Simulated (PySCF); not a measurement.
**BeC (triplet): the SCF solver's settings**

The same problem is solved with other solver options, one edit a run.

Method: each script names its method and basis; program: PySCF 2.14.0.

2 further runs of the same task are left out: 2 that didn't finish.

## 1. The starting structure

BeC (triplet): 2 atoms, charge 0, spin multiplicity 3.

Bond lengths: Be1–C2 1.670 Å.

## 2. The run that the others are compared with

input.py

```python
from pyscf import gto, scf, mcscf, mrpt

mol = gto.M(
    atom='Be 0 0 0; C 0 0 1.67',
    basis='cc-pvtz-dk',
    charge=0,
    spin=2,
    verbose=4,
)
mf = scf.ROHF(mol)
mf = mf.sfx2c1e()
mf.kernel()
mc = mcscf.CASSCF(mf, 6, 4)
mc.kernel()
mc.analyze()
mrpt.NEVPT(mc).kernel()
mf.dip_moment()
print('orbital energies (hartree):', mf.mo_energy[..., max(0, mol.nelec[1]-3):mol.nelec[0]+3].round(4))
```

Run with:

```
$ OMP_NUM_THREADS=1 python input.py
```

Its log is not repeated here.

It gives: E(SCF) = -52.286593 Eh, 11 cycles, E(CAS) − E(SCF) = -0.08880 Eh, NEVPT2 = -0.11823 Eh, μ = 4.34 D (of the SCF density).

The bond length is a typed value, not an optimised one. The triplet is typed in the script; nothing here shows that it is the ground state.

## 3. Convergence threshold 1e-16 hartree

Variant 1 changes convergence threshold: default → 1e-16 hartree.

input.py, as its differences from that of step 2:

```diff
@@ -11,2 +11,3 @@
 mf = mf.sfx2c1e()
+mf.conv_tol = 1e-16
 mf.kernel()
```

Run with:

```
$ OMP_NUM_THREADS=1 python input.py
```

Output:

```text
[lines on the frontier levels of each cycle are left out]
PySCF version 2.14.0

[INPUT] verbose = 4
[INPUT] num. atoms = 2
[INPUT] num. electrons = 10
[INPUT] charge = 0
[INPUT] spin (= nelec alpha-beta = 2S) = 2
[INPUT] symmetry False subgroup None
[INPUT] Mole.unit = angstrom
[INPUT] Symbol           X                Y                Z      unit          X                Y                Z       unit  Magmom
[INPUT]  1 Be     0.000000000000   0.000000000000   0.000000000000 AA    0.000000000000   0.000000000000   0.000000000000 Bohr   0.0
[INPUT]  2 C      0.000000000000   0.000000000000   1.670000000000 AA    0.000000000000   0.000000000000   3.155842628024 Bohr   0.0

nuclear repulsion = 7.60494195334132
number of shells = 18
number of NR pGTOs = 85
number of NR cGTOs = 60
basis = cc-pvtz-dk
ecp = {}

******** <class 'pyscf.x2c.sfx2c1e.sfX2C1eROHF'> ********
method = sfX2C1eROHF
initial guess = minao
damping factor = 0
level_shift factor = 0
DIIS = <class 'pyscf.scf.diis.CDIIS'>
diis_start_cycle = 1
diis_space = 8
diis_damp = 0
SCF conv_tol = 1e-16
SCF conv_tol_grad = None
SCF max_cycles = 50
direct_scf = True
direct_scf_tol = 1e-13
num. doubly occ = 4  num. singly occ = 2

******** <class 'pyscf.x2c.sfx2c1e.SpinFreeX2CHelper'> ********
approx = 1e
xuncontract = 1
Set gradient conv threshold to 1e-08
init E= -52.2191319443234
cycle= 1 E= -52.2530536286816  delta_E= -0.0339  |g|= 0.202  |ddm|= 0.746
cycle= 2 E= -52.2722307097505  delta_E= -0.0192  |g|= 0.188  |ddm|= 0.289
cycle= 3 E= -52.2858829110115  delta_E= -0.0137  |g|= 0.0314  |ddm|= 0.115
cycle= 4 E= -52.286328842624  delta_E= -0.000446  |g|= 0.0208  |ddm|= 0.0441
cycle= 5 E= -52.2865636224003  delta_E= -0.000235  |g|= 0.00283  |ddm|= 0.0236
cycle= 6 E= -52.2865807650194  delta_E= -1.71e-05  |g|= 0.00165  |ddm|= 0.00689
cycle= 7 E= -52.2865890761661  delta_E= -8.31e-06  |g|= 0.000928  |ddm|= 0.0045
cycle= 8 E= -52.2865927712406  delta_E= -3.7e-06  |g|= 0.000323  |ddm|= 0.00407
cycle= 9 E= -52.2865930707026  delta_E= -2.99e-07  |g|= 0.000113  |ddm|= 0.00135
cycle= 10 E= -52.2865930849703  delta_E= -1.43e-08  |g|= 7.84e-06  |ddm|= 0.000273
cycle= 11 E= -52.2865930850175  delta_E= -4.72e-11  |g|= 1.24e-06  |ddm|= 1.84e-05
cycle= 12 E= -52.2865930850189  delta_E= -1.39e-12  |g|= 4.38e-07  |ddm|= 3.56e-06
cycle= 13 E= -52.286593085019  delta_E= -9.95e-14  |g|= 5.46e-08  |ddm|= 7.4e-07
cycle= 14 E= -52.286593085019  delta_E= -7.11e-15  |g|= 6.5e-09  |ddm|= 8.61e-08
cycle= 15 E= -52.286593085019  delta_E=    0  |g|= 5.45e-09  |ddm|= 1.46e-08
Extra cycle  E= -52.286593085019  delta_E= -1.42e-14  |g|= 4.33e-09  |ddm|= 1.1e-08
converged SCF energy = -52.286593085019

******** <class 'pyscf.mcscf.mc1step.CASSCF'> ********
CAS (3e+1e, 6o), ncore = 3, nvir = 51
max_cycle_macro = 50
max_cycle_micro = 4
conv_tol = 1e-07
conv_tol_grad = None
orbital rotation max_stepsize = 0.02
orbital rotation threshold for CI restart = 0.01
augmented hessian ah_max_cycle = 30
augmented hessian ah_conv_tol = 1e-12
augmented hessian ah_linear dependence = 1e-14
augmented hessian ah_level shift = 1e-08
augmented hessian ah_start_tol = 2.5
augmented hessian ah_start_cycle = 3
augmented hessian ah_grad_trust_region = 3
kf_trust_region = 3
kf_interval = 4
ci_response_space = 4
ci_grad_trust_region = 3
with_dep4 0
natorb = False
canonicalization = True
sorting_mo_energy = False
ao2mo_level = 2
internal_rotation = False
******** <class 'pyscf.fci.direct_spin1.FCISolver'> ********
max. cycles = 50
conv_tol = 1e-08
davidson only = False
linear dependence = 1e-12
level shift = 0.001
max iter space = 12
nroots = 1
pspace_size = 400
spin = None
CASCI E = -52.3339964333595  S^2 = 2.0000000
Set conv_tol_grad to 0.000316228
macro iter   1 ( 21 JK    4 micro), CASSCF E = -52.3707558431775  dE = -3.67594098e-02  S^2 = 2.0000000
               |grad[o]|=0.116  |grad[c]|=0.0324  |ddm|=0.196  |maxRot[o]|=0.241
macro iter   2 ( 19 JK    4 micro), CASSCF E = -52.3753458681205  dE = -4.59002494e-03  S^2 = 2.0000001
               |grad[o]|=0.0344  |grad[c]|=0.00576  |ddm|=0.00829  |maxRot[o]|=0.265
macro iter   3 ( 12 JK    4 micro), CASSCF E = -52.3753935533616  dE = -4.76852411e-05  S^2 = 2.0000023
               |grad[o]|=0.00271  |grad[c]|=0.000736  |ddm|=0.00922  |maxRot[o]|=0.031
macro iter   4 (  3 JK    1 micro), CASSCF E = -52.3753939369549  dE = -3.83593289e-07  S^2 = 2.0000021
               |grad[o]|=0.000166  |grad[c]|=0.000261  |ddm|=0.000589  |maxRot[o]|=0.00182
macro iter   5 (  3 JK    1 micro), CASSCF E = -52.3753940629690  dE = -1.26014108e-07  S^2 = 2.0000019
               |grad[o]|=9.95e-05  |grad[c]|=0.000152  |ddm|=0.000153  |maxRot[o]|=0.00106
macro iter   6 (  3 JK    1 micro), CASSCF E = -52.3753941023486  dE = -3.93795574e-08  S^2 = 2.0000017
               |grad[o]|=4.46e-05  |grad[c]|=0.000104  |ddm|=0.000167  |maxRot[o]|=0.000501
1-step CASSCF converged in   6 macro ( 61 JK  15 micro) steps
CASSCF canonicalization
Density matrix diagonal elements [1.49323089 0.9839317  0.9839317  0.50051508 0.01919532 0.01919532]
CASSCF energy = -52.3753941023486
CASCI E = -52.3753941023486  E(CI) = -3.66366073360189  S^2 = 2.0000017
Natural occ [1.51044002 0.9889338  0.9889338  0.48330595 0.01419321 0.01419321]
Natural orbital (expansion on meta-Lowdin AOs) in CAS space
               #1        #2        #3        #4        #5
0 Be 1s         -0.00065   0.00000  -0.00000  -0.00135  -0.00000
0 Be 2s          0.64442  -0.00000   0.00000   0.57524   0.00000
0 Be 3s          0.00931  -0.00000   0.00000  -0.02752   0.00000
0 Be 4s         -0.01743   0.00000  -0.00000  -0.03460  -0.00000
0 Be 2px        -0.00000   0.17879   0.05048  -0.00000   0.16554
0 Be 2py        -0.00000  -0.05048   0.17879  -0.00000   0.77311
0 Be 2pz        -0.10844   0.00000   0.00000  -0.30095  -0.00000
0 Be 3px        -0.00000   0.01993   0.00563  -0.00000   0.00945
0 Be 3py         0.00000  -0.00563   0.01993   0.00000   0.04414
0 Be 3pz         0.04385  -0.00000   0.00000  -0.02893   0.00000
0 Be 4px        -0.00000   0.01730   0.00489   0.00000   0.00204
0 Be 4py        -0.00000  -0.00489   0.01730  -0.00000   0.00954
0 Be 4pz        -0.02238   0.00000  -0.00000  -0.09174  -0.00000
0 Be 3dxy       -0.00000  -0.00000   0.00000  -0.00000   0.00000
0 Be 3dyz        0.00000  -0.00706   0.02501   0.00000   0.01888
0 Be 3dz^2       0.07166  -0.00000  -0.00000   0.15891   0.00000
0 Be 3dxz        0.00000   0.02501   0.00706  -0.00000   0.00404
0 Be 3dx2-y2    -0.00000  -0.00000   0.00000  -0.00000   0.00000
0 Be 4dxy        0.00000   0.00000   0.00000   0.00000   0.00000
0 Be 4dyz       -0.00000   0.00301  -0.01066  -0.00000  -0.00709
0 Be 4dz^2       0.00124   0.00000  -0.00000   0.00463  -0.00000
[... 325 lines left out ...]
spop of 0 Be 3dx2-y2   -0.00000
spop of 0 Be 4dxy       0.00000
spop of 0 Be 4dyz       0.00011
spop of 0 Be 4dz^2     -0.00000
spop of 0 Be 4dxz       0.00011
spop of 0 Be 4dx2-y2    0.00000
spop of 0 Be 4f-3       0.00000
spop of 0 Be 4f-2       0.00000
spop of 0 Be 4f-1       0.00016
spop of 0 Be 4f+0      -0.00195
spop of 0 Be 4f+1       0.00016
spop of 0 Be 4f+2       0.00000
spop of 0 Be 4f+3       0.00000
spop of 1 C 1s          0.00000
spop of 1 C 2s          0.03828
spop of 1 C 3s         -0.01233
spop of 1 C 4s          0.00004
spop of 1 C 2px         0.85592
spop of 1 C 2py         0.85592
spop of 1 C 2pz         0.46079
spop of 1 C 3px         0.01468
spop of 1 C 3py         0.01468
spop of 1 C 3pz        -0.00042
spop of 1 C 4px         0.00044
spop of 1 C 4py         0.00044
spop of 1 C 4pz        -0.00064
spop of 1 C 3dxy        0.00000
spop of 1 C 3dyz        0.00456
spop of 1 C 3dz^2       0.00040
spop of 1 C 3dxz        0.00456
spop of 1 C 3dx2-y2     0.00000
spop of 1 C 4dxy        0.00000
spop of 1 C 4dyz        0.00159
spop of 1 C 4dz^2       0.00006
spop of 1 C 4dxz        0.00159
spop of 1 C 4dx2-y2     0.00000
spop of 1 C 4f-3        0.00000
spop of 1 C 4f-2        0.00000
spop of 1 C 4f-1        0.00041
spop of 1 C 4f+0        0.00006
spop of 1 C 4f+1        0.00041
spop of 1 C 4f+2       -0.00000
spop of 1 C 4f+3        0.00000
Mulliken atomic spins:
spin of  0Be =     -0.24144
spin of  1C =      2.24144

******** <class 'pyscf.mrpt.nevpt2.NEVPT'> ********
NEVPT2 (3e+1e, 6o), ncore = 3, nvir = 51
root = 0
Natural occ [1.51044002 0.9889338  0.9889338  0.48330595 0.01419321 0.01419321]
Natural orbital (expansion on meta-Lowdin AOs) in CAS space
               #1        #2        #3        #4        #5
0 Be 1s         -0.00065   0.00000  -0.00000  -0.00135  -0.00000
0 Be 2s          0.64442  -0.00000   0.00000   0.57524   0.00000
0 Be 3s          0.00931  -0.00000   0.00000  -0.02752   0.00000
0 Be 4s         -0.01743   0.00000  -0.00000  -0.03460  -0.00000
0 Be 2px        -0.00000   0.17879   0.05048  -0.00000   0.16554
0 Be 2py        -0.00000  -0.05048   0.17879  -0.00000   0.77311
0 Be 2pz        -0.10844   0.00000   0.00000  -0.30095  -0.00000
0 Be 3px        -0.00000   0.01993   0.00563  -0.00000   0.00945
0 Be 3py         0.00000  -0.00563   0.01993   0.00000   0.04414
0 Be 3pz         0.04385  -0.00000   0.00000  -0.02893   0.00000
0 Be 4px        -0.00000   0.01730   0.00489   0.00000   0.00204
0 Be 4py        -0.00000  -0.00489   0.01730  -0.00000   0.00954
0 Be 4pz        -0.02238   0.00000  -0.00000  -0.09174  -0.00000
0 Be 3dxy       -0.00000  -0.00000   0.00000  -0.00000   0.00000
0 Be 3dyz        0.00000  -0.00706   0.02501   0.00000   0.01888
0 Be 3dz^2       0.07166  -0.00000  -0.00000   0.15891   0.00000
0 Be 3dxz        0.00000   0.02501   0.00706  -0.00000   0.00404
0 Be 3dx2-y2    -0.00000  -0.00000   0.00000  -0.00000   0.00000
0 Be 4dxy        0.00000   0.00000   0.00000   0.00000   0.00000
0 Be 4dyz       -0.00000   0.00301  -0.01066  -0.00000  -0.00709
0 Be 4dz^2       0.00124   0.00000  -0.00000   0.00463  -0.00000
0 Be 4dxz        0.00000  -0.01066  -0.00301   0.00000  -0.00152
0 Be 4dx2-y2    -0.00000  -0.00000  -0.00000   0.00000   0.00000
0 Be 4f-3        0.00000   0.00000  -0.00000  -0.00000  -0.00000
0 Be 4f-2        0.00000   0.00000   0.00000   0.00000   0.00000
0 Be 4f-1        0.00000   0.00326  -0.01155   0.00000  -0.04261
0 Be 4f+0        0.03124   0.00000  -0.00000   0.08439   0.00000
0 Be 4f+1        0.00000  -0.01155  -0.00326   0.00000  -0.00912
0 Be 4f+2        0.00000  -0.00000   0.00000   0.00000  -0.00000
0 Be 4f+3        0.00000   0.00000  -0.00000   0.00000   0.00000
1 C 1s          -0.00148  -0.00000   0.00000   0.00142  -0.00000
1 C 2s          -0.44695   0.00000  -0.00000   0.04604  -0.00000
1 C 3s           0.09601  -0.00000  -0.00000   0.16376   0.00000
1 C 4s          -0.00053   0.00000  -0.00000   0.02107  -0.00000
1 C 2px         -0.00000   0.93573   0.26422   0.00000  -0.04814
1 C 2py         -0.00000  -0.26422   0.93573   0.00000  -0.22483
1 C 2pz         -0.59557   0.00000  -0.00000   0.69770   0.00000
1 C 3px          0.00000  -0.10922  -0.03084   0.00000  -0.08854
1 C 3py          0.00000   0.03084  -0.10922   0.00000  -0.41351
1 C 3pz          0.01121  -0.00000  -0.00000   0.08403  -0.00000
1 C 4px         -0.00000   0.01782   0.00503  -0.00000   0.01954
1 C 4py         -0.00000  -0.00503   0.01782  -0.00000   0.09124
1 C 4pz         -0.01489  -0.00000   0.00000  -0.06827  -0.00000
1 C 3dxy        -0.00000   0.00000   0.00000  -0.00000   0.00000
1 C 3dyz         0.00000   0.01560  -0.05526   0.00000  -0.32926
1 C 3dz^2        0.00056  -0.00000   0.00000  -0.07404   0.00000
1 C 3dxz         0.00000  -0.05526  -0.01560   0.00000  -0.07050
1 C 3dx2-y2     -0.00000  -0.00000   0.00000  -0.00000   0.00000
1 C 4dxy        -0.00000  -0.00000   0.00000   0.00000   0.00000
1 C 4dyz         0.00000   0.01032  -0.03656   0.00000  -0.12200
1 C 4dz^2       -0.00026  -0.00000   0.00000  -0.03147  -0.00000
1 C 4dxz         0.00000  -0.03656  -0.01032   0.00000  -0.02612
1 C 4dx2-y2     -0.00000  -0.00000   0.00000  -0.00000   0.00000
1 C 4f-3         0.00000  -0.00000  -0.00000   0.00000  -0.00000
1 C 4f-2        -0.00000   0.00000   0.00000   0.00000   0.00000
1 C 4f-1        -0.00000  -0.00556   0.01969   0.00000   0.03210
1 C 4f+0        -0.00105   0.00000  -0.00000   0.02354   0.00000
1 C 4f+1        -0.00000   0.01969   0.00556  -0.00000   0.00687
1 C 4f+2         0.00000  -0.00000  -0.00000   0.00000   0.00000
1 C 4f+3         0.00000   0.00000   0.00000  -0.00000  -0.00000
               #6
0 Be 1s         -0.00000
0 Be 2s         -0.00000
0 Be 3s          0.00000
0 Be 4s         -0.00000
0 Be 2px        -0.77311
0 Be 2py         0.16554
0 Be 2pz         0.00000
0 Be 3px        -0.04414
0 Be 3py         0.00945
0 Be 3pz         0.00000
0 Be 4px        -0.00954
0 Be 4py         0.00204
0 Be 4pz        -0.00000
0 Be 3dxy        0.00000
0 Be 3dyz        0.00404
0 Be 3dz^2       0.00000
0 Be 3dxz       -0.01888
0 Be 3dx2-y2     0.00000
0 Be 4dxy       -0.00000
0 Be 4dyz       -0.00152
0 Be 4dz^2       0.00000
0 Be 4dxz        0.00709
0 Be 4dx2-y2     0.00000
0 Be 4f-3       -0.00000
0 Be 4f-2       -0.00000
0 Be 4f-1       -0.00912
0 Be 4f+0       -0.00000
0 Be 4f+1        0.04261
0 Be 4f+2        0.00000
0 Be 4f+3       -0.00000
1 C 1s          -0.00000
1 C 2s           0.00000
1 C 3s          -0.00000
1 C 4s          -0.00000
1 C 2px          0.22483
1 C 2py         -0.04814
1 C 2pz          0.00000
1 C 3px          0.41351
1 C 3py         -0.08854
1 C 3pz          0.00000
1 C 4px         -0.09124
1 C 4py          0.01954
1 C 4pz          0.00000
1 C 3dxy         0.00000
1 C 3dyz        -0.07050
1 C 3dz^2        0.00000
1 C 3dxz         0.32926
1 C 3dx2-y2     -0.00000
1 C 4dxy         0.00000
1 C 4dyz        -0.02612
1 C 4dz^2        0.00000
1 C 4dxz         0.12200
1 C 4dx2-y2      0.00000
1 C 4f-3         0.00000
1 C 4f-2        -0.00000
1 C 4f-1         0.00687
1 C 4f+0        -0.00000
1 C 4f+1        -0.03210
1 C 4f+2        -0.00000
1 C 4f+3        -0.00000
<CAS-nat-orb|mo-hf>  4      4        0.98438264
<CAS-nat-orb|mo-hf>  5      5        0.98426076
<CAS-nat-orb|mo-hf>  6      6        0.98426076
<CAS-nat-orb|mo-hf>  7      7        0.93824405
<CAS-nat-orb|mo-hf>  8      8        0.41736921
<CAS-nat-orb|mo-hf>  8      9        0.56252619
<CAS-nat-orb|mo-hf>  8      12       0.41094711
<CAS-nat-orb|mo-hf>  8      21       0.43258799
<CAS-nat-orb|mo-hf>  9      8        0.56252619
<CAS-nat-orb|mo-hf>  9      9       -0.41736921
<CAS-nat-orb|mo-hf>  9      13      -0.41094711
<CAS-nat-orb|mo-hf>  9      20      -0.43258799
Sr    (-1)',   E = -0.01135311862809
Si    (+1)',   E = -0.00620109451834
Sijrs (0)  ,   E = -0.02372705455878
Sijr  (+1) ,   E = -0.00496272121595
Srsi  (-1) ,   E = -0.02383978920120
Srs   (-2) ,   E = -0.01302812908381
Sij   (+2) ,   E = -0.00088536989360
Sir   (0)' ,   E = -0.03422823932345
Nevpt2 Energy = -0.118225516423221
Dipole moment(X, Y, Z, Debye):  0.00000,  0.00000, -4.33839
orbital energies (hartree): [-4.749  -0.7291 -0.3175 -0.1173 -0.1173 -0.0303  0.0906  0.0906]
```

Wall time 2.9 s (1 thread of Intel Xeon Platinum 8488C, shared host).

Result: E(SCF) = -52.286593 Eh (no change), 15 cycles, E(CAS) − E(SCF) = -0.08880 Eh, NEVPT2 = -0.11823 Eh, μ = 4.34 D (of the SCF density).

Natural occupations of the active orbitals: 1.51, 0.99, 0.99, 0.48, 0.01, 0.01. 2 lie more than 0.1 from a whole number, so several configurations matter.

(Continued in part 2 of 4.)
